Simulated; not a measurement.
# Co2Hg: a trial structure relaxed

Aim: relax Co2Hg from this start, cubic Laves (C15) type (Fd-3m, No. 227), and see where it ends.

Method: DFT PBE, scalar-relativistic, plane waves, PAW.

### 1 Starting point

It takes space group Fd-3m (No. 227, cubic). The conventional cell has a = 7.141 Å, b = 7.141 Å, c = 7.141 Å, α = 90.00°, β = 90.00°, γ = 90.00°. Co (site symmetry -3m) has 6 Co at 2.52 Å as nearest neighbours. Hg (site symmetry -43m) has 12 Co at 2.96 Å and 4 Hg at 3.09 Å as nearest neighbours.

Structure file:

```
Co Hg
1.0
     0.00000    3.57070    3.57070
     3.57070    0.00000    3.57070
     3.57070    3.57070    0.00000
Co Hg
4 2
Direct
  0.62500 0.62500 0.62500
  0.12500 0.62500 0.62500
  0.62500 0.62500 0.12500
  0.62500 0.12500 0.62500
  0.00000 0.00000 0.00000
  0.25000 0.25000 0.25000
```

### 2 A first look at the start

Contents of input.yaml:

```yaml
crystal:
  lattice:
    - [0.0, 3.570699203, 3.570699203]
    - [3.570699203, 0.0, 3.570699203]
    - [3.570699203, 3.570699203, 0.0]
  atoms:
    - { symbol: Co, position: [0.625, 0.625, 0.625], spin: 3.0 }
    - { symbol: Co, position: [0.125, 0.625, 0.625], spin: 3.0 }
    - { symbol: Co, position: [0.625, 0.625, 0.125], spin: 3.0 }
    - { symbol: Co, position: [0.625, 0.125, 0.625], spin: 3.0 }
    - { symbol: Hg, position: [0.0, 0.0, 0.0] }
    - { symbol: Hg, position: [0.25, 0.25, 0.25] }
basis:
  ecutwfc: 420
kpoints:
  mp_grid: { grid: [4, 4, 4] }
hamiltonian:
  xc: pbe
scf:
  occupations: { method: gaussian, width: 0.1 }
  lower_state_search: "off"
output:
  forces: true
  stress: true
  eigenvalues: true
  populations: true
magnetization:
  spin_polarized: true
```

Launch:

```bash
$ dft run input.yaml --threads 1 --pin off --max-ram 2560MiB --backend cpu --events-out ev --progress --plain --runs-dir out
```

The log of the run (excerpt; [...] marks lines left out):

```text
[...]
SCF converged after 13 iterations
Magnetization: 6.4599 μB (57.2300 up, 50.7700 down)
Absolute magnetization: 7.2742 μB (∫|ρ↑−ρ↓|, with the PAW one-centre terms)
Spin contamination: 0.2144 ħ² per cell (⟨S²⟩ above its minimum at these occupations)
Per-site moments (μB) at R_I (Å): [(1.7017382854671266, 1.041507068257714), (1.7017382854671268, 1.041507068257714), (1.7017382854671257, 1.041507068257714), (1.7017382854671264, 1.041507068257714), (-0.028301561635909273, 1.2212752917308698), (-0.028301561635908887, 1.2212752917308698)]
Free energy (F): -48128.931396 eV
[...]
E sigma→0 (E₀):  -48128.903498 eV
Entropy (-TS):   -0.055795 eV (-9.299 meV/atom)
Fermi energy:    16.907945 eV
[...]
--- Forces (eV/Å), atoms counted from 1 ---
  atom   1  Co     0.00000000    -0.00000000     0.00000000
  atom   2  Co     0.00000000    -0.00000000     0.00000000
  atom   3  Co     0.00000000     0.00000000    -0.00000000
  atom   4  Co     0.00000000     0.00000000    -0.00000000
  atom   5  Hg    -0.00000000     0.00000000    -0.00000000
  atom   6  Hg    -0.00000000     0.00000000     0.00000000
[...]
--- Stress (GPa, compression-positive) ---
       -6.709427      -0.000000       0.000000
        0.000000      -6.709427       0.000000
        0.000000      -0.000000      -6.709427
  P = ⅓ Tr σ = -6.7094 GPa (-67.094 kbar)
--- Band table (eV; the first three rows and the last of 16) ---
[...]
--- Löwdin populations: 6 sites ---
  site symbol       q [e]    m [muB]
     0     Co     16.9377     1.6908
     1     Co     16.9377     1.6908
     2     Co     16.9377     1.6908
     3     Co     16.9377     1.6908
     4     Hg     19.2991     0.0554
     5     Hg     19.2991     0.0554
  spilling = 0.015287 (of n_electrons = 108.000000)
```

It took 15 s on 1 thread of Arm Neoverse V1, shared host; peak memory 0.41 GiB.

By site:

```csv
atom,moment in the atom's sphere (μB),Löwdin electrons
Co1,1.70,16.94
Co2,1.70,16.94
Co3,1.70,16.94
Co4,1.70,16.94
Hg5,-0.03,19.30
Hg6,-0.03,19.30
```

The Löwdin counts miss 1.65 of the 108 electrons, which the atomic orbitals do not span, so they are no charges.

Read-out: pressure -6.7 GPa, largest force 0.00 eV/Å, gap on this mesh none (metal). Stress or forces are large, so a loose relaxation on a coarse mesh comes first.

### 3 Coarse relaxation

Contents of input.yaml:

```yaml
crystal:
  lattice:
    - [0.0, 3.570699203, 3.570699203]
    - [3.570699203, 0.0, 3.570699203]
    - [3.570699203, 3.570699203, 0.0]
  atoms:
    - { symbol: Co, position: [0.625, 0.625, 0.625], spin: 1.87 }
    - { symbol: Co, position: [0.125, 0.625, 0.625], spin: 1.87 }
    - { symbol: Co, position: [0.625, 0.625, 0.125], spin: 1.87 }
    - { symbol: Co, position: [0.625, 0.125, 0.625], spin: 1.87 }
    - { symbol: Hg, position: [0.0, 0.0, 0.0] }
    - { symbol: Hg, position: [0.25, 0.25, 0.25] }
basis:
  ecutwfc: 420
kpoints:
  mp_grid: { grid: [4, 4, 4] }
hamiltonian:
  xc: pbe
scf:
  occupations: { method: gaussian, width: 0.1 }
  lower_state_search: "off"
output:
  forces: true
  stress: true
  eigenvalues: true
  populations: true
magnetization:
  spin_polarized: true
relax:
  adjacent_minimum: "off"
  f_tol: 0.04
  max_steps: 70
  cell: { stress_tol: 0.4 }
```

Launch:

```bash
$ dft run input.yaml --threads 1 --pin off --max-ram 2560MiB --backend cpu --events-out ev --progress --plain --runs-dir out
```

The log of the run:

```text
Warning: RAYON_NUM_THREADS=1 ignored (pool sized by the plan → 1); use --threads N
Engine: dft, aarch64-unknown-linux-gnu
Pseudopotentials: kind: paw
Pseudopotential: Co, paw, valence charge 17, recommended cutoff 420 eV (normal), Co.paw
Pseudopotential: Hg, paw, valence charge 20, recommended cutoff 420 eV (normal), Hg.paw
Functional definition: PBE
  parameter kappa = 0.804
  parameter beta = 0.06672455060314922
  exchange = pbe_x(kappa = kappa, mu = beta*pi^2/3)
  correlation = pbe_c(beta = beta)
Crystal: 6 atoms, lattice volume = 91.052 Å³
Basis set: ecut = 420 eV, 1807 PW (Γ), exchange–correlation on 72×72×72 points (8 copies of the dense FFT grid, shifted against one another)
Bands: 70, of which v1, the nominal top of the filled ones, is band 54 counted from 1 (53 counted from 0)
Symmetry: 48 space group operations
Space group: Fd-3m (ITA 227), of the structure as read, at distance tolerance 4.5e-5 Å
Magnetic group: BNS 227.128 (UNI 1630), of the structure as read, at distance tolerance 4.5e-5 Å
k-points: 8 of 64
Non-local potential: Co, projectors of the file, l = 0: 3, l = 1: 2, l = 2: 3, l = 3: 1
Non-local potential: Hg, projectors of the file, l = 0: 3, l = 1: 2, l = 2: 2, l = 3: 1
PAW form: soft (Blöchl's): semilocal exchange-correlation on the pseudo side does not see the compensation charge
PAW one-centre angular grid: Co, 590 points (default); XC on 64 Gauss nodes
PAW one-centre angular grid: Hg, 590 points (default); XC on 64 Gauss nodes
Initial density: superposition of atomic densities (chi_scale 0.1, normalization cell)
Starting moments: Σ|m| = 7.48 μB on 4 of 6 sites
Initial wavefunctions: pseudopotential atomic-orbital guess
Functional: x = pbe(κ = 0.804, μ = 0.2195149727645171), c = pbe(β = 0.06672455060314922)
SCF iter   1: F=—  HF=-48134.768384 eV  |F-HF|=—  |Δ(HF+E_count)|=         —  Δρ=1.21e-1 (↑6.29e-2 ↓1.21e-1)  dr2=4.09e1  dr2_m=1.00e0  M=5.282 μB ∫|m|=5.402 μB  β_m=0.30  ethr=3.10e-3  ⟨swp⟩=5.3  Hψ=3506  notcnv=0  defer=17
preconditioner: auto → Kerker (q_TF=auto, 2.807 Å⁻¹)  [metal: Δε(μ)=0.020 eV  Ē_g=9.151 eV  σ=0.100 eV  W_gap=0.11  n_scr=26 (ndim 8)  ℏωp=30.1 eV  f_vac=0.000  D(μ)=14.70/eV (n_scr^D=258)]
spin=Collinear: Kerker preconditioning applied to the charge; magnetization (m = ρ↑ − ρ↓) channel mixes plain (no charge-response kernel on spin).
SCF iter   2: F=—  HF=-48130.937739 eV  |F-HF|=—  |Δ(HF+E_count)|=    3.83e0  Δρ=3.34e-2 (↑3.34e-2 ↓3.17e-2)  dr2=6.50e0  dr2_m=1.31e-1  M=5.531 μB ∫|m|=6.093 μB  β_m=0.30  ethr=3.10e-3  ⟨swp⟩=3.3  Hψ=2282  notcnv=0  defer=135
SCF iter   3: F=—  HF=-48129.988920 eV  |F-HF|=—  |Δ(HF+E_count)|=   9.49e-1  Δρ=2.22e-2 (↑1.88e-2 ↓2.22e-2)  dr2=4.29e0  dr2_m=5.75e-2  M=5.500 μB ∫|m|=6.141 μB  β_m=0.30  ethr=3.10e-3  ⟨swp⟩=2.1  Hψ=1419  notcnv=0  defer=121
SCF iter   4: F=—  HF=-48128.844353 eV  |F-HF|=—  |Δ(HF+E_count)|=    1.14e0  Δρ=2.03e-2 (↑1.02e-2 ↓2.03e-2)  dr2=3.81e-1  dr2_m=9.49e-2  M=5.909 μB ∫|m|=6.558 μB  β_m=1.00  ethr=3.10e-3  ⟨swp⟩=2.6  Hψ=1663  notcnv=0  defer=121
SCF iter   5: F=—  HF=-48128.891117 eV  |F-HF|=—  |Δ(HF+E_count)|=   4.68e-2  Δρ=1.63e-2 (↑7.33e-3 ↓1.63e-2)  dr2=2.35e-1  dr2_m=8.04e-2  M=6.221 μB ∫|m|=6.930 μB  β_m=1.00  ethr=3.53e-4  ⟨swp⟩=2.2  Hψ=2016  notcnv=0  defer=109
SCF iter   6: F=—  HF=-48128.848317 eV  |F-HF|=—  |Δ(HF+E_count)|=   4.28e-2  Δρ=3.31e-3 (↑2.37e-3 ↓3.31e-3)  dr2=1.21e-2  dr2_m=1.00e-3  M=6.140 μB ∫|m|=6.932 μB  β_m=0.30  ethr=2.18e-4  ⟨swp⟩=2.2  Hψ=1565  notcnv=0  defer=109
SCF iter   7: F=—  HF=-48128.880428 eV  |F-HF|=—  |Δ(HF+E_count)|=   3.21e-2  Δρ=2.32e-3 (↑2.11e-3 ↓2.32e-3)  dr2=1.02e-2  dr2_m=3.49e-4  M=6.120 μB ∫|m|=6.940 μB  β_m=0.30  ethr=1.12e-5  ⟨swp⟩=2.0  Hψ=2035  notcnv=0  defer=110
Mixer restart at iter 7: flushing history
spin-set hold released at iteration 7 (site moments contracting): the magnetisation degrees of freedom join the quasi-Newton model from the next iteration; the mixer history was flushed
SCF iter   8: F=—  HF=-48128.901518 eV  |F-HF|=—  |Δ(HF+E_count)|=   2.11e-2  Δρ=2.23e-3 (↑2.23e-3 ↓1.25e-3)  dr2=4.95e-3  dr2_m=1.03e-3  M=6.158 μB ∫|m|=6.980 μB  β_m=0.65  ethr=9.42e-6  ⟨swp⟩=1.0  Hψ=1009  notcnv=0  defer=110
SCF iter   9: F=—  HF=-48128.928867 eV  |F-HF|=—  |Δ(HF+E_count)|=   2.73e-2  Δρ=4.64e-3 (↑2.60e-3 ↓4.64e-3)  dr2=3.50e-3  dr2_m=1.07e-2  M=6.354 μB ∫|m|=7.163 μB  β_m=0.82  ethr=4.58e-6  ⟨swp⟩=2.0  Hψ=1843  notcnv=0  defer=110
SCF iter  10: F=—  HF=-48128.930939 eV  |F-HF|=—  |Δ(HF+E_count)|=   2.07e-3  Δρ=2.64e-3 (↑2.64e-3 ↓9.08e-4)  dr2=3.26e-3  dr2_m=1.61e-3  M=6.351 μB ∫|m|=7.173 μB  β_m=0.91  ethr=3.24e-6  ⟨swp⟩=2.2  Hψ=1720  notcnv=0  defer=110
SCF iter  11: F=—  HF=-48128.935441 eV  |F-HF|=—  |Δ(HF+E_count)|=   4.50e-3  Δρ=5.65e-3 (↑1.60e-3 ↓5.65e-3)  dr2=2.96e-2  dr2_m=4.04e-3  M=6.506 μB ∫|m|=7.291 μB  β_m=0.67  ethr=3.02e-6  ⟨swp⟩=2.0  Hψ=1934  notcnv=0  defer=110  recentre
SCF iter  12: F=—  HF=-48128.931303 eV  |F-HF|=—  |Δ(HF+E_count)|=   4.14e-3  Δρ=1.32e-3 (↑1.32e-3 ↓3.84e-4)  dr2=1.06e-3  dr2_m=3.01e-4  M=6.410 μB ∫|m|=7.225 μB  β_m=0.83  ethr=3.02e-6  ⟨swp⟩=2.0  Hψ=1922  notcnv=0  defer=110
SCF iter  13: F=—  HF=-48128.931438 eV  |F-HF|=—  |Δ(HF+E_count)|=   1.35e-4  Δρ=4.87e-4 (↑4.08e-4 ↓4.87e-4)  dr2=4.22e-4  dr2_m=4.71e-6  M=6.445 μB ∫|m|=7.257 μB  β_m=0.92  ethr=9.77e-7  ⟨swp⟩=1.4  Hψ=1190  notcnv=0  defer=109
SCF iter  14: F=—  HF=-48128.931381 eV  |F-HF|=—  |Δ(HF+E_count)|=   5.63e-5  Δρ=4.18e-5 (↑4.18e-5 ↓2.29e-5)  dr2=9.22e-7  dr2_m=6.34e-7  M=6.459 μB ∫|m|=7.269 μB  β_m=0.96  ethr=3.91e-7  ⟨swp⟩=1.5  Hψ=1114  notcnv=0  defer=109
SCF iter  15: F=—  HF=-48128.931396 eV  |F-HF|=—  |Δ(HF+E_count)|=   1.44e-5  Δρ=3.11e-5 (↑9.02e-6 ↓3.11e-5)  dr2=9.96e-7  dr2_m=1.26e-7  M=6.460 μB ∫|m|=7.270 μB  β_m=0.98  ethr=8.54e-10  ⟨swp⟩=2.1  Hψ=1840  notcnv=0  defer=109
SCF iter  16: F=-48128.931396 eV  HF=-48128.931396 eV  |F-HF|=2.69e-8  |Δ(HF+E_count)|=   7.43e-8  Δρ=7.97e-6 (↑2.94e-6 ↓7.97e-6)  dr2=4.22e-8  dr2_m=7.98e-9  M=6.460 μB ∫|m|=7.270 μB  ethr=9.26e-11  ⟨swp⟩=9.2  Hψ=5031  notcnv=0
SCF 1 converged in 16 iterations: F = -48128.931396 eV  dr2 = 4.22e-8
relax step   1: F+E_penalty+E_count = -48128.93139575 eV  Δ(F+E_penalty+E_count) = +0.000e0 eV  max|allowed force component| = 5.301e-18 eV/Å  Δτ_max = 0.0000 Å  P = -6.709 GPa  Ω = 91.052 Å³  (16 SCF iters, dr2 threshold 1.00e-7 eV, accepted)
[... 19 lines left out ...]
relax step   2: F+E_penalty+E_count = -48129.07979589 eV  Δ(F+E_penalty+E_count) = -1.484e-1 eV  max|allowed force component| = 1.118e-17 eV/Å  Δτ_max = 0.0000 Å  P = -1.673 GPa  Ω = 85.821 Å³  energy of the carried Pulay correction = +3.537e-3 eV  (10 SCF iters, dr2 threshold 6.00e-7 eV, accepted)
[... 14 lines left out ...]
relax step   3: F+E_penalty+E_count = -48129.08581026 eV  Δ(F+E_penalty+E_count) = -6.014e-3 eV  max|allowed force component| = 1.330e-17 eV/Å  Δτ_max = 0.0000 Å  P = +0.781 GPa  Ω = 84.214 Å³  energy of the carried Pulay correction = +4.666e-3 eV  (8 SCF iters, dr2 threshold 6.00e-7 eV, accepted)
[... 11 lines left out ...]
relax step   4: F+E_penalty+E_count = -48129.08662761 eV  Δ(F+E_penalty+E_count) = -8.173e-4 eV  max|allowed force component| = 1.870e-17 eV/Å  Δτ_max = 0.0000 Å  P = +0.003 GPa  Ω = 84.690 Å³  energy of the carried Pulay correction = +4.329e-3 eV  (6 SCF iters, dr2 threshold 6.00e-7 eV, accepted)
[... 11 lines left out ...]
relax step   5: F+E_penalty+E_count = -48129.08250267 eV  Δ(F+E_penalty+E_count) = +4.125e-3 eV  max|allowed force component| = 1.523e-17 eV/Å  Δτ_max = 0.0000 Å  P = -0.001 GPa  Ω = 84.690 Å³  stress off target by 5.08e-4 GPa  SCF on the basis re-selected at this cell (its energy is not comparable with the rows above)  (6 SCF iters)
basis re-selected at this cell: Δ(F+E_penalty+E_count) = +4.125e-3 eV, ΔP = -0.003 GPa vs the last step (what re-selecting the basis moved, of the pressure what is left beyond the Pulay correction that the steps carried, after the strain that the cell walked since its last selection, with what the two solves' SCF thresholds leave and, on support functions, any second-order correction that the steps lacked; it is no measure of the basis error at this ecutwfc). This SCF's stress stands 5.08e-4 GPa from its target on what of the cell is left free (relax.cell.stress_tol is 4.00e-1 GPa) and its largest allowed force component is 1.52e-17 eV/Å (relax.f_tol is 4.00e-2 eV/Å): within both
SCF converged after 6 iterations
Magnetization: 5.5637 μB (56.7818 up, 51.2182 down)
Absolute magnetization: 6.5230 μB (∫|ρ↑−ρ↓|, with the PAW one-centre terms)
Spin contamination: 0.1817 ħ² per cell (⟨S²⟩ above its minimum at these occupations)
Per-site moments (μB) at R_I (Å): [(1.501301127205357, 1.0166632838614218), (1.5013011272053562, 1.0166632838614218), (1.5013011272053567, 1.0166632838614218), (1.501301127205356, 1.0166632838614218), (-0.061801951889151156, 1.1921433722643635), (-0.061801951889151406, 1.1921433722643635)]
Free energy (F): -48129.082503 eV
Harris-Foulkes:  -48129.082503 eV  (|F-HF|=2.55e-10)
Internal energy: -48129.037384 eV  (E = F + TS)
E sigma→0 (E₀):  -48129.059943 eV
Entropy (-TS):   -0.045118 eV (-7.520 meV/atom)
Fermi energy:    18.546487 eV
--- Per-component energies (eV) ---
  E_band       = -1639.866666
  E_kinetic    = 3017.200010
  E_local      = -16347.901544  (includes V_loc(G=0)·N_el)
  E_nonlocal   = 1976.656504
  E_hartree    = 6952.836989
  E_xc         = -1074.354523
  E_vxc        = -1342.194161  (∫ρ·V_xc dr)
  E_paw        = -25956.953485  (= ΣΔE_a)
  E_vpaw       = -2849.306994  (= ΣTr[D̂ρ^β])
  E_aug_tail   = 0.002231  (compensation charges beyond the density's cutoff)
  E_ewald      = -16696.523567
  E_smearing   = -0.045118  (= −TS)
  E_closure    = -0.000000  (closes the sum)
  Σ components = -48129.082503   (vs F -48129.082503, Δ=0.00e0)
--- Forces (eV/Å), atoms counted from 1 ---
  atom   1  Co     0.00000000    -0.00000000     0.00000000
  atom   2  Co     0.00000000    -0.00000000    -0.00000000
  atom   3  Co     0.00000000    -0.00000000    -0.00000000
  atom   4  Co     0.00000000    -0.00000000     0.00000000
  atom   5  Hg     0.00000000    -0.00000000    -0.00000000
  atom   6  Hg    -0.00000000     0.00000000     0.00000000
  max |Σ_I F_I| component: 3.47e-18 eV/Å
--- Stress (GPa, compression-positive) ---
       -0.000508       0.000000       0.000000
        0.000000      -0.000508       0.000000
       -0.000000      -0.000000      -0.000508
  P = ⅓ Tr σ = -0.0005 GPa (-0.005 kbar)
--- Band table (eV; the first three rows and the last of 16) ---
  k-point 0 ↑: bands = ["-96.9422", "-96.9399", "-77.3642", "-77.3229", "-77.3229", "-77.3229", "-45.3951", "-45.3951", "-45.3951", "-45.3705", "-45.3705", "-45.3705", "-41.0454", "-40.8092", "-40.8092", "-40.8092", "-40.5416", "-40.5416", "-40.5095", "-40.5095", "-40.5095", "-40.4397", "-40.4397", "-40.4397", "8.4844", "10.4243", "10.4243", "10.4322", "10.4322", "10.4322", "11.2690", "11.2690", "11.2690", "11.6045", "11.6045", "13.1710", "14.4843", "14.4843", "14.4843", "15.2093", "15.2093", "15.2093", "15.4237", "15.4237", "16.9644", "16.9644", "16.9644", "16.9880", "16.9880", "16.9880", "17.1891", "17.1891", "17.8190", "18.1581", "18.1581", "18.1581", "19.9518", "19.9518", "19.9518", "21.4000", "21.4756", "23.0123", "23.0123", "23.0123", "24.7970", "24.7970", "25.6748", "25.6748", "25.6748", "32.8009"]
[... 3 lines left out ...]
--- Relaxed structure (4 steps of the walk, 4 accepted, 1 SCFs on fresh bases) ---
  F+E_penalty+E_count = -48129.08250267 eV   max|allowed force component| = 1.523e-17 eV/Å   (the final SCF, on the basis selected at the relaxed cell)
  cell:  # Å, volume = 84.6905 Å³
    - [4.904295588026532e-34, 3.4855248591602197, 3.4855248591602197]
    - [3.4855248591602197, -2.1655331203451523e-34, 3.4855248591602197]
    - [3.4855248591602197, 3.4855248591602197, 2.993531069326159e-34]
  atoms:
    - { symbol: Co, position: [0.625, 0.625, 0.625] }
    - { symbol: Co, position: [0.125, 0.625, 0.625] }
    - { symbol: Co, position: [0.625, 0.625, 0.125] }
    - { symbol: Co, position: [0.625, 0.125, 0.625] }
    - { symbol: Hg, position: [7.571671416462108e-34, -4.000097376384375e-34, -5.236623059187809e-34] }
    - { symbol: Hg, position: [0.25, 0.25, 0.25] }
--- Löwdin populations: 6 sites ---
  site symbol       q [e]    m [muB]
     0     Co     16.9817     1.4943
     1     Co     16.9817     1.4943
     2     Co     16.9817     1.4943
     3     Co     16.9817     1.4943
     4     Hg     19.2032    -0.0110
     5     Hg     19.2032    -0.0110
  spilling = 0.015433 (of n_electrons = 108.000000)
```

Run time: 48 s. Hardware: 1 thread of Arm Neoverse V1, shared host; peak memory 0.43 GiB.

The steps of the relaxation:

```csv
step,E - E(step 1) (eV/cell),largest force component (eV/Å),pressure (GPa),volume (Å³)
1,0.0000,0.0000,-6.71,91.05
2,-0.1484,0.0000,-1.67,85.82
3,-0.1544,0.0000,0.78,84.21
4,-0.1552,0.0000,0.00,84.69
5,-0.1511,0.0000,0.00,84.69
```

Step 1 is the start. Step 5 repeats the geometry before it on a plane-wave basis chosen anew for that cell, so its energy need not be comparable with the rows above.

Lengths and angles in the start's conventional setting:

|  | before | after | change |
| --- | --- | --- | --- |
| a (Å) | 7.141 | 6.971 | -2.4 % |
| b (Å) | 7.141 | 6.971 | -2.4 % |
| c (Å) | 7.141 | 6.971 | -2.4 % |
| volume (Å³/atom) | 15.18 | 14.12 | -7.0 % |
| shortest distance (Å) | 2.525 | 2.465 | -2.4 % |
| space group (0.01 Å) | Fd-3m | Fd-3m | same |

Forces and stress were held to the start's 48 operations: a distortion of lower symmetry was not tested.

Per atom:

```csv
atom,moment in the atom's sphere (μB),Löwdin electrons
Co1,1.50,16.98
Co2,1.50,16.98
Co3,1.50,16.98
Co4,1.50,16.98
Hg5,-0.06,19.20
Hg6,-0.06,19.20
```

The Löwdin counts miss 1.67 of the 108 electrons, which the atomic orbitals do not span, so they are no charges.

(Part 1 of 2 ends here.)
